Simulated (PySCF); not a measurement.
# C₅H₆F₂: core binding energies at several levels of theory, part 3 of 4

PySCF 2.14.0. Atoms count from 0. Earlier steps stand in the parts before.

## 7. Core-electron binding energies: HF, X2C

Job settings and geometry (Å):

```
{"job": {"kind": "xps", "xc": "HF"}, "charge": 0, "multiplicity": 1}
C     -1.389133    -0.236270     0.836544
C     -0.476708     0.235782    -0.275586
C      0.660540     1.183121     0.072490
C      1.647532     0.359447    -0.307948
C      0.676225    -0.717827    -0.701924
F      0.750934    -1.864563     0.010485
F      0.676086    -1.076376    -2.003146
H     -2.032929    -1.059368     0.492475
H     -2.040890     0.581957     1.178930
H     -0.807908    -0.597023     1.697786
H     -1.056141     0.561113    -1.156822
H      0.653375     2.193875     0.489315
H      2.736767     0.421177    -0.341634
```

Level: delta-SCF UKS HF, pcX-2 on the ionised atom, pcseg-1 elsewhere, spin-free X2C.

What it wrote:

```text
ground state, core basis on atom 0 (C), 159 functions
  cycle   1  E = -391.65691095  |g| = 7.59e-01
  cycle   2  E = -391.76619198  |g| = 4.37e-01
  cycle   3  E = -391.80058723  |g| = 7.55e-02
  cycle   4  E = -391.80250039  |g| = 1.71e-02
  cycle   5  E = -391.80259272  |g| = 4.15e-03
  cycle   6  E = -391.80259971  |g| = 1.13e-03
  cycle   7  E = -391.80260037  |g| = 3.75e-04
  E(ground) = -391.80260037 Eh
hole in C 1s of atom 0
  cycle   1  E = -380.56650254  |g| = 1.49e+00
  cycle   2  E = -380.92833171  |g| = 7.44e-01
  cycle   3  E = -381.10935489  |g| = 1.02e-01
  cycle   4  E = -381.11379334  |g| = 2.27e-02
  cycle   5  E = -381.11432904  |g| = 1.49e-02
  cycle   6  E = -381.11472289  |g| = 8.25e-03
  cycle   7  E = -381.11488088  |g| = 3.12e-03
  cycle   8  E = -381.11490012  |g| = 1.27e-03
  cycle   9  E = -381.11490467  |g| = 9.10e-04
  cycle  10  E = -381.11490789  |g| = 8.43e-04
  cycle  11  E = -381.11491193  |g| = 8.07e-04
  cycle  12  E = -381.11491845  |g| = 7.61e-04
  cycle  13  E = -381.11493321  |g| = 6.63e-04
  cycle  14  E = -381.11495578  |g| = 4.36e-04
  cycle  15  E = -381.11496566  |g| = 2.07e-04
  E(ion) = -381.11496566 Eh   <S^2> = 0.7979   hole on atom = 1.000   binding energy = 290.825 eV
ground state, core basis on atom 1 (C), 159 functions
  cycle   1  E = -391.80910681  |g| = 3.20e-02
  cycle   2  E = -391.80926146  |g| = 5.92e-03
  cycle   3  E = -391.80927036  |g| = 2.83e-03
  cycle   4  E = -391.80927227  |g| = 5.21e-04
  cycle   5  E = -391.80927238  |g| = 1.88e-04
  E(ground) = -391.80927238 Eh
hole in C 1s of atom 1
  cycle   1  E = -380.54507223  |g| = 1.50e+00
  cycle   2  E = -380.86216934  |g| = 8.45e-01
  cycle   3  E = -381.09783208  |g| = 1.28e-01
  cycle   4  E = -381.10475146  |g| = 3.14e-02
  cycle   5  E = -381.10544673  |g| = 1.77e-02
  cycle   6  E = -381.10595432  |g| = 1.05e-02
  cycle   7  E = -381.10626391  |g| = 4.42e-03
  cycle   8  E = -381.10632216  |g| = 2.39e-03
  cycle   9  E = -381.10634118  |g| = 2.04e-03
  cycle  10  E = -381.10635571  |g| = 2.00e-03
  cycle  11  E = -381.10637137  |g| = 1.98e-03
  cycle  12  E = -381.10638694  |g| = 1.98e-03
  cycle  13  E = -381.10639386  |g| = 1.98e-03
  cycle  14  E = -381.10634032  |g| = 1.97e-03
  cycle  15  E = -381.10567022  |g| = 3.92e-03
  cycle  16  E = -381.10503407  |g| = 9.16e-03
  cycle  17  E = -381.10540393  |g| = 5.14e-03
  cycle  18  E = -381.10566835  |g| = 3.71e-03
  cycle  19  E = -381.10633735  |g| = 2.36e-03
  cycle  20  E = -381.10653246  |g| = 3.07e-03
  cycle  21  E = -381.10603966  |g| = 3.08e-03
  cycle  22  E = -381.10551533  |g| = 6.37e-03
  cycle  23  E = -381.10552462  |g| = 6.03e-03
  cycle  24  E = -381.10558517  |g| = 5.88e-03
  cycle  25  E = -381.10582177  |g| = 5.10e-03
  cycle  26  E = -381.10581179  |g| = 4.89e-03
  cycle  27  E = -381.10575038  |g| = 5.08e-03
  cycle  28  E = -381.10556772  |g| = 6.92e-03
  cycle  29  E = -381.10527020  |g| = 8.45e-03
  cycle  30  E = -381.10406970  |g| = 1.44e-02
  cycle  31  E = -381.10576691  |g| = 2.52e-03
  cycle  32  E = -381.10533040  |g| = 4.61e-03
  cycle  33  E = -381.10650587  |g| = 4.08e-03
  cycle  34  E = -381.10605066  |g| = 3.69e-03
  cycle  35  E = -381.10619758  |g| = 4.11e-03
  cycle  36  E = -381.10621296  |g| = 4.40e-03
  cycle  37  E = -381.10636564  |g| = 4.69e-03
  cycle  38  E = -381.10647954  |g| = 4.74e-03
  cycle  39  E = -381.10650497  |g| = 4.80e-03
  cycle  40  E = -381.10616150  |g| = 2.28e-03
  cycle  41  E = -381.10628530  |g| = 2.67e-03
  cycle  42  E = -381.10627274  |g| = 2.64e-03
  cycle  43  E = -381.10268686  |g| = 1.69e-02
  cycle  44  E = -381.10560227  |g| = 4.12e-03
  cycle  45  E = -381.10590362  |g| = 3.07e-03
  cycle  46  E = -381.10642270  |g| = 5.87e-03
  cycle  47  E = -381.10622354  |g| = 4.92e-03
  cycle  48  E = -381.10661852  |g| = 6.02e-03
  cycle  49  E = -381.10657902  |g| = 5.53e-03
  cycle  50  E = -381.10655854  |g| = 5.24e-03
hole again with damping 0.5
  cycle   1  E = -380.54507223  |g| = 1.50e+00
  cycle   2  E = -380.86216934  |g| = 8.45e-01
  cycle   3  E = -381.09872638  |g| = 1.23e-01
  cycle   4  E = -381.10377390  |g| = 4.58e-02
  cycle   5  E = -381.10460141  |g| = 2.98e-02
  cycle   6  E = -381.10542068  |g| = 1.75e-02
  cycle   7  E = -381.10589831  |g| = 1.15e-02
  cycle   8  E = -381.10625462  |g| = 4.65e-03
  cycle   9  E = -381.10632609  |g| = 2.31e-03
  cycle  10  E = -381.10634315  |g| = 2.05e-03
  cycle  11  E = -381.10635680  |g| = 1.99e-03
  cycle  12  E = -381.10637566  |g| = 1.98e-03
  cycle  13  E = -381.10639163  |g| = 1.98e-03
  cycle  14  E = -381.10639199  |g| = 1.98e-03
  cycle  15  E = -381.10634088  |g| = 1.98e-03
  cycle  16  E = -381.10557754  |g| = 4.62e-03
  cycle  17  E = -381.10509595  |g| = 8.75e-03
  cycle  18  E = -381.10532909  |g| = 5.48e-03
  cycle  19  E = -381.10596491  |g| = 2.46e-03
  cycle  20  E = -381.10646697  |g| = 3.16e-03
  cycle  21  E = -381.10671621  |g| = 4.46e-03
  cycle  22  E = -381.10674182  |g| = 5.81e-03
  cycle  23  E = -381.10681930  |g| = 5.52e-03
  cycle  24  E = -381.10668415  |g| = 1.84e-03
  cycle  25  E = -381.10672478  |g| = 2.93e-03
  cycle  26  E = -381.10684830  |g| = 9.40e-04
  cycle  27  E = -381.10684934  |g| = 4.66e-04
  E(ion) = -381.10684934 Eh   <S^2> = 0.8897   hole on atom = 1.000   binding energy = 291.228 eV
ground state, core basis on atom 2 (C), 159 functions
  cycle   1  E = -391.80821736  |g| = 3.03e-02
  cycle   2  E = -391.80835427  |g| = 6.43e-03
  cycle   3  E = -391.80836602  |g| = 2.87e-03
  cycle   4  E = -391.80836827  |g| = 5.20e-04
  cycle   5  E = -391.80836844  |g| = 2.14e-04
  E(ground) = -391.80836844 Eh
hole in C 1s of atom 2
  cycle   1  E = -380.53748943  |g| = 1.50e+00
  cycle   2  E = -380.81882654  |g| = 9.25e-01
  cycle   3  E = -381.10137651  |g| = 1.42e-01
  cycle   4  E = -381.11141417  |g| = 4.14e-02
  cycle   5  E = -381.11298350  |g| = 2.47e-02
  cycle   6  E = -381.11473052  |g| = 1.96e-02
  cycle   7  E = -381.11645859  |g| = 1.69e-02
  cycle   8  E = -381.11803180  |g| = 1.44e-02
  cycle   9  E = -381.12017260  |g| = 7.49e-03
  cycle  10  E = -381.12054724  |g| = 2.54e-03
  cycle  11  E = -381.12056547  |g| = 1.03e-03
  cycle  12  E = -381.12056855  |g| = 5.35e-04
  cycle  13  E = -381.12056894  |g| = 2.18e-04
  E(ion) = -381.12056894 Eh   <S^2> = 1.0770   hole on atom = 1.000   binding energy = 290.830 eV
ground state, core basis on atom 3 (C), 159 functions
  cycle   1  E = -391.80963206  |g| = 2.98e-02
  cycle   2  E = -391.80975256  |g| = 7.43e-03
  cycle   3  E = -391.80976442  |g| = 4.08e-03
  cycle   4  E = -391.80976839  |g| = 3.84e-04
  E(ground) = -391.80976839 Eh
hole in C 1s of atom 3
  cycle   1  E = -380.55313933  |g| = 1.50e+00
  cycle   2  E = -380.85983472  |g| = 8.86e-01
  cycle   3  E = -381.11690785  |g| = 1.32e-01
  cycle   4  E = -381.12539001  |g| = 3.89e-02
  cycle   5  E = -381.12663903  |g| = 2.17e-02
  cycle   6  E = -381.12782377  |g| = 1.41e-02
  cycle   7  E = -381.12854558  |g| = 1.02e-02
  cycle   8  E = -381.12901542  |g| = 7.61e-03
  cycle   9  E = -381.12939703  |g| = 3.71e-03
  cycle  10  E = -381.12950164  |g| = 1.42e-03
  cycle  11  E = -381.12951016  |g| = 5.09e-04
  cycle  12  E = -381.12951074  |g| = 2.03e-04
  E(ion) = -381.12951074 Eh   <S^2> = 0.8880   hole on atom = 1.000   binding energy = 290.625 eV
ground state, core basis on atom 4 (C), 159 functions
  cycle   1  E = -391.81799418  |g| = 4.07e-02
  cycle   2  E = -391.81823113  |g| = 9.87e-03
  cycle   3  E = -391.81825010  |g| = 4.34e-03
  cycle   4  E = -391.81825405  |g| = 7.69e-04
  cycle   5  E = -391.81825428  |g| = 3.16e-04
  E(ground) = -391.81825428 Eh
hole in C 1s of atom 4
  cycle   1  E = -380.40497367  |g| = 1.49e+00
  cycle   2  E = -380.66983490  |g| = 9.45e-01
  cycle   3  E = -380.94105090  |g| = 1.78e-01
  cycle   4  E = -380.95305692  |g| = 4.75e-02
  cycle   5  E = -380.95435951  |g| = 2.16e-02
  cycle   6  E = -380.95510370  |g| = 1.37e-02
  cycle   7  E = -380.95562066  |g| = 7.60e-03
  cycle   8  E = -380.95581510  |g| = 3.65e-03
  cycle   9  E = -380.95586294  |g| = 2.52e-03
  cycle  10  E = -380.95588793  |g| = 2.30e-03
  cycle  11  E = -380.95591684  |g| = 2.14e-03
  cycle  12  E = -380.95595798  |g| = 2.01e-03
  cycle  13  E = -380.95603021  |g| = 1.75e-03
  cycle  14  E = -380.95615502  |g| = 1.00e-03
  cycle  15  E = -380.95616931  |g| = 4.93e-04
  E(ion) = -380.95616931 Eh   <S^2> = 0.8545   hole on atom = 1.000   binding energy = 295.572 eV
ground state, core basis on atom 5 (F), 159 functions
  cycle   1  E = -391.85768518  |g| = 4.12e-02
  cycle   2  E = -391.85781459  |g| = 1.07e-02
  cycle   3  E = -391.85783174  |g| = 5.46e-03
  cycle   4  E = -391.85783657  |g| = 7.92e-04
  cycle   5  E = -391.85783691  |g| = 2.31e-04
  E(ground) = -391.85783691 Eh
hole in F 1s of atom 5
  cycle   1  E = -365.53031647  |g| = 2.56e+00
  cycle   2  E = -366.19250709  |g| = 1.18e+00
  cycle   3  E = -366.42166246  |g| = 9.21e-02
  cycle   4  E = -366.42398533  |g| = 2.75e-02
  cycle   5  E = -366.42430863  |g| = 1.23e-02
  cycle   6  E = -366.42441745  |g| = 3.88e-03
  cycle   7  E = -366.42442983  |g| = 1.34e-03
  cycle   8  E = -366.42443193  |g| = 6.13e-04
  cycle   9  E = -366.42443287  |g| = 3.87e-04
  E(ion) = -366.42443287 Eh   <S^2> = 0.7617   hole on atom = 1.000   binding energy = 692.078 eV
ground state, core basis on atom 6 (F), 159 functions
  cycle   1  E = -391.85787744  |g| = 6.63e-02
  cycle   2  E = -391.85823346  |g| = 3.60e-02
  cycle   3  E = -391.85842397  |g| = 4.21e-03
  cycle   4  E = -391.85842723  |g| = 5.17e-04
  cycle   5  E = -391.85842733  |g| = 2.00e-04
  E(ground) = -391.85842733 Eh
hole in F 1s of atom 6
  cycle   1  E = -365.53128359  |g| = 2.56e+00
  cycle   2  E = -366.19367913  |g| = 1.17e+00
  cycle   3  E = -366.42187144  |g| = 9.26e-02
  cycle   4  E = -366.42423526  |g| = 2.77e-02
  cycle   5  E = -366.42456746  |g| = 1.22e-02
  cycle   6  E = -366.42467664  |g| = 3.95e-03
  cycle   7  E = -366.42468909  |g| = 1.35e-03
  cycle   8  E = -366.42469121  |g| = 6.01e-04
  cycle   9  E = -366.42469208  |g| = 3.67e-04
  E(ion) = -366.42469208 Eh   <S^2> = 0.7617   hole on atom = 1.000   binding energy = 692.087 eV
```

Run time: 71 s. Hardware: 1 thread of Arm Neoverse V1, shared host; peak memory 0.58 GiB.

The holes in one table. −ε is the ground-state orbital energy:

```csv
hole,stands for,environment,ΔSCF (eV),−ε (eV),⟨S²⟩
C1s on C0,C0,methyl carbon,290.83,305.7,0.798
C1s on C1,C1,allylic sp3 CH,291.23 (doubtful),306.5,0.890
C1s on C2,C2,alkene CH,290.83 (doubtful),306.7,1.077
C1s on C3,C3,alkene CH,290.62 (doubtful),306.3,0.888
C1s on C4,C4,allylic fully substituted sp3 carbon bonded to 2 F,295.57 (doubtful),310.6,0.855
F1s on F5,F5,fluorine of a CF2 group,692.08,716.4,0.762
F1s on F6,F6,fluorine of a CF2 group,692.09,716.4,0.762
```

Doubtful: the ion did not converge, its hole moved, or its ⟨S²⟩ is well above 0.75.

## 8. X-ray photoelectron lines: SCAN, X2C

Same as in step 7 but for these lines:

```diff
@@ -1,2 +1,2 @@
-{"job": {"kind": "xps", "xc": "HF"}, "charge": 0, "multiplicity": 1}
+{"job": {"kind": "xps", "basis": "pcX-1"}, "charge": 0, "multiplicity": 1}
 C     -1.389133    -0.236270     0.836544
```

With the program's defaults for keys left out, this is: delta-SCF UKS SCAN, pcX-1 on the ionised atom, pcseg-1 elsewhere, spin-free X2C.

What it wrote:

```text
ground state, core basis on atom 0 (C), 138 functions
  cycle   1  E = -393.70563181  |g| = 6.83e-01
  cycle   2  E = -393.60876496  |g| = 1.02e+00
  cycle   3  E = -393.79409156  |g| = 1.17e-01
  cycle   4  E = -393.79686759  |g| = 3.93e-02
  cycle   5  E = -393.79718293  |g| = 1.42e-02
  cycle   6  E = -393.79722639  |g| = 6.77e-03
  cycle   7  E = -393.79723779  |g| = 2.00e-03
  cycle   8  E = -393.79723687  |g| = 4.63e-04
  E(ground) = -393.79996098 Eh
hole in C 1s of atom 0
  cycle   1  E = -382.55341436  |g| = 1.50e+00
  cycle   2  E = -381.94507276  |g| = 1.75e+00
  cycle   3  E = -383.04905094  |g| = 3.66e-01
  cycle   4  E = -383.07672800  |g| = 2.39e-01
  cycle   5  E = -383.10454992  |g| = 7.42e-02
  cycle   6  E = -383.10719346  |g| = 2.63e-02
  cycle   7  E = -383.10753553  |g| = 5.57e-03
  cycle   8  E = -383.10754948  |g| = 3.76e-03
  cycle   9  E = -383.10755934  |g| = 1.70e-03
  cycle  10  E = -383.10756129  |g| = 1.15e-03
  cycle  11  E = -383.10756582  |g| = 9.64e-04
  cycle  12  E = -383.10756978  |g| = 9.36e-04
  cycle  13  E = -383.10757452  |g| = 9.15e-04
  cycle  14  E = -383.10758881  |g| = 8.45e-04
  cycle  15  E = -383.10760250  |g| = 2.07e-03
  cycle  16  E = -383.10760056  |g| = 6.56e-04
  cycle  17  E = -383.10760326  |g| = 1.53e-03
  cycle  18  E = -383.10760715  |g| = 1.94e-04
  E(ion) = -383.10982167 Eh   <S^2> = 0.7742   hole on atom = 1.000   binding energy = 290.894 eV
ground state, core basis on atom 1 (C), 138 functions
  cycle   1  E = -393.79801791  |g| = 4.67e-02
  cycle   2  E = -393.79772225  |g| = 5.64e-02
  cycle   3  E = -393.79849790  |g| = 4.47e-03
  cycle   4  E = -393.79849839  |g| = 4.58e-03
  cycle   5  E = -393.79850218  |g| = 9.54e-04
  cycle   6  E = -393.79850199  |g| = 3.66e-04
  E(ground) = -393.80124918 Eh
hole in C 1s of atom 1
  cycle   1  E = -382.52712920  |g| = 1.52e+00
  cycle   2  E = -381.53523057  |g| = 2.05e+00
  cycle   3  E = -383.00082351  |g| = 4.77e-01
  cycle   4  E = -383.04481011  |g| = 3.34e-01
  cycle   5  E = -383.09044588  |g| = 8.40e-02
  cycle   6  E = -383.09319944  |g| = 4.39e-02
  cycle   7  E = -383.09405932  |g| = 8.64e-03
  cycle   8  E = -383.09410220  |g| = 4.06e-03
  cycle   9  E = -383.09412111  |g| = 1.85e-03
  cycle  10  E = -383.09412977  |g| = 1.38e-03
  cycle  11  E = -383.09413529  |g| = 1.14e-03
  cycle  12  E = -383.09414176  |g| = 1.01e-03
  cycle  13  E = -383.09414863  |g| = 9.11e-04
  cycle  14  E = -383.09415833  |g| = 4.96e-04
  E(ion) = -383.09687866 Eh   <S^2> = 0.7749   hole on atom = 1.000   binding energy = 291.281 eV
ground state, core basis on atom 2 (C), 138 functions
  cycle   1  E = -393.79804932  |g| = 4.62e-02
  cycle   2  E = -393.79713626  |g| = 7.48e-02
  cycle   3  E = -393.79846890  |g| = 1.45e-02
  cycle   4  E = -393.79851888  |g| = 5.52e-03
  cycle   5  E = -393.79852413  |g| = 1.01e-03
  cycle   6  E = -393.79852710  |g| = 3.51e-04
  E(ground) = -393.80167389 Eh
hole in C 1s of atom 2
  cycle   1  E = -382.52312713  |g| = 1.51e+00
  cycle   2  E = -381.46067902  |g| = 2.03e+00
  cycle   3  E = -382.96449295  |g| = 5.57e-01
  cycle   4  E = -383.06375119  |g| = 2.96e-01
  cycle   5  E = -383.09584601  |g| = 7.70e-02
  cycle   6  E = -383.09829616  |g| = 2.19e-02
  cycle   7  E = -383.09860612  |g| = 8.94e-03
  cycle   8  E = -383.09874420  |g| = 8.55e-03
  cycle   9  E = -383.09883596  |g| = 4.66e-03
  cycle  10  E = -383.09892859  |g| = 4.10e-03
  cycle  11  E = -383.09897182  |g| = 1.72e-03
  cycle  12  E = -383.09897930  |g| = 9.93e-04
  cycle  13  E = -383.09897988  |g| = 7.40e-04
  cycle  14  E = -383.09898049  |g| = 3.57e-04
  E(ion) = -383.10192052 Eh   <S^2> = 0.8411   hole on atom = 1.000   binding energy = 291.155 eV
ground state, core basis on atom 3 (C), 138 functions
  cycle   1  E = -393.79795244  |g| = 5.66e-02
  cycle   2  E = -393.79494172  |g| = 1.20e-01
  cycle   3  E = -393.79869030  |g| = 7.52e-03
  cycle   4  E = -393.79870303  |g| = 4.44e-03
  cycle   5  E = -393.79870806  |g| = 8.01e-04
  cycle   6  E = -393.79870607  |g| = 2.32e-04
  E(ground) = -393.80216060 Eh
hole in C 1s of atom 3
  cycle   1  E = -382.53524077  |g| = 1.51e+00
  cycle   2  E = -381.55038542  |g| = 2.00e+00
  cycle   3  E = -382.99947628  |g| = 4.98e-01
  cycle   4  E = -383.08010410  |g| = 2.64e-01
  cycle   5  E = -383.10637605  |g| = 6.99e-02
  cycle   6  E = -383.10818835  |g| = 2.18e-02
  cycle   7  E = -383.10841158  |g| = 7.36e-03
  cycle   8  E = -383.10845695  |g| = 4.39e-03
  cycle   9  E = -383.10847833  |g| = 2.18e-03
  cycle  10  E = -383.10848643  |g| = 1.60e-03
  cycle  11  E = -383.10848774  |g| = 5.57e-04
  cycle  12  E = -383.10848868  |g| = 2.35e-04
  E(ion) = -383.11221959 Eh   <S^2> = 0.7891   hole on atom = 1.000   binding energy = 290.888 eV
ground state, core basis on atom 4 (C), 138 functions
  cycle   1  E = -393.79669775  |g| = 4.44e-02
  cycle   2  E = -393.79586566  |g| = 7.17e-02
  cycle   3  E = -393.79706128  |g| = 1.35e-02
  cycle   4  E = -393.79710253  |g| = 5.60e-03
  cycle   5  E = -393.79710990  |g| = 1.21e-03
  cycle   6  E = -393.79711192  |g| = 3.33e-04
  E(ground) = -393.79913275 Eh
hole in C 1s of atom 4
  cycle   1  E = -382.39096900  |g| = 1.51e+00
  cycle   2  E = -380.40389589  |g| = 2.58e+00
  cycle   3  E = -382.84317026  |g| = 4.65e-01
  cycle   4  E = -382.89946180  |g| = 2.90e-01
  cycle   5  E = -382.93662552  |g| = 1.34e-01
  cycle   6  E = -382.94343393  |g| = 4.13e-02
  cycle   7  E = -382.94425029  |g| = 1.31e-02
  cycle   8  E = -382.94432817  |g| = 6.22e-03
  cycle   9  E = -382.94435162  |g| = 1.80e-03
  cycle  10  E = -382.94435530  |g| = 1.23e-03
  cycle  11  E = -382.94435658  |g| = 6.55e-04
  cycle  12  E = -382.94435830  |g| = 3.92e-04
  E(ion) = -382.94821801 Eh   <S^2> = 0.7737   hole on atom = 1.000   binding energy = 295.268 eV
ground state, core basis on atom 5 (F), 138 functions
  cycle   1  E = -393.79489391  |g| = 4.33e-02
  cycle   2  E = -393.79467445  |g| = 4.57e-02
  cycle   3  E = -393.79509104  |g| = 1.30e-02
  cycle   4  E = -393.79511416  |g| = 5.68e-03
  cycle   5  E = -393.79512024  |g| = 1.19e-03
  cycle   6  E = -393.79511983  |g| = 4.28e-04
  E(ground) = -393.80003049 Eh
hole in F 1s of atom 5
  cycle   1  E = -367.44321806  |g| = 2.57e+00
  cycle   2  E = -367.08619074  |g| = 2.25e+00
  cycle   3  E = -368.13761120  |g| = 6.44e-01
  cycle   4  E = -368.22969800  |g| = 4.43e-01
  cycle   5  E = -368.31462473  |g| = 1.01e-01
  cycle   6  E = -368.31931645  |g| = 4.61e-02
  cycle   7  E = -368.32028030  |g| = 1.26e-02
  cycle   8  E = -368.32033565  |g| = 5.54e-03
  cycle   9  E = -368.32034775  |g| = 1.47e-03
  cycle  10  E = -368.32034920  |g| = 4.28e-04
  E(ion) = -368.33126132 Eh   <S^2> = 0.7567   hole on atom = 1.000   binding energy = 693.041 eV
ground state, core basis on atom 6 (F), 138 functions
  cycle   1  E = -393.79493669  |g| = 3.90e-02
  cycle   2  E = -393.79476751  |g| = 4.10e-02
  cycle   3  E = -393.79498799  |g| = 1.53e-02
  cycle   4  E = -393.79502491  |g| = 1.73e-03
  cycle   5  E = -393.79502480  |g| = 5.38e-04
  cycle   6  E = -393.79502543  |g| = 2.79e-04
  E(ground) = -393.79970259 Eh
hole in F 1s of atom 6
  cycle   1  E = -367.44305525  |g| = 2.57e+00
  cycle   2  E = -367.07722267  |g| = 2.26e+00
  cycle   3  E = -368.13208118  |g| = 6.51e-01
  cycle   4  E = -368.22674259  |g| = 4.50e-01
  cycle   5  E = -368.31511234  |g| = 1.03e-01
  cycle   6  E = -368.31996414  |g| = 4.72e-02
  cycle   7  E = -368.32098351  |g| = 1.29e-02
  cycle   8  E = -368.32104162  |g| = 5.33e-03
  cycle   9  E = -368.32105295  |g| = 1.36e-03
  cycle  10  E = -368.32105407  |g| = 4.24e-04
  E(ion) = -368.33180800 Eh   <S^2> = 0.7567   hole on atom = 1.000   binding energy = 693.017 eV
```

It took 58 s on 1 thread of Arm Neoverse V1, shared host; peak memory 0.48 GiB.

The holes in one table. −ε is the ground-state orbital energy:

```csv
hole,stands for,environment,ΔSCF (eV),−ε (eV),⟨S²⟩
C1s on C0,C0,methyl carbon,290.89,273.6,0.774
C1s on C1,C1,allylic sp3 CH,291.28,274.3,0.775
C1s on C2,C2,alkene CH,291.16,274.4,0.841
C1s on C3,C3,alkene CH,290.89,274.1,0.789
C1s on C4,C4,allylic fully substituted sp3 carbon bonded to 2 F,295.27,278.0,0.774
F1s on F5,F5,fluorine of a CF2 group,693.04,666.6,0.757
F1s on F6,F6,fluorine of a CF2 group,693.02,666.6,0.757
```

(Continued in part 4 of 4.)
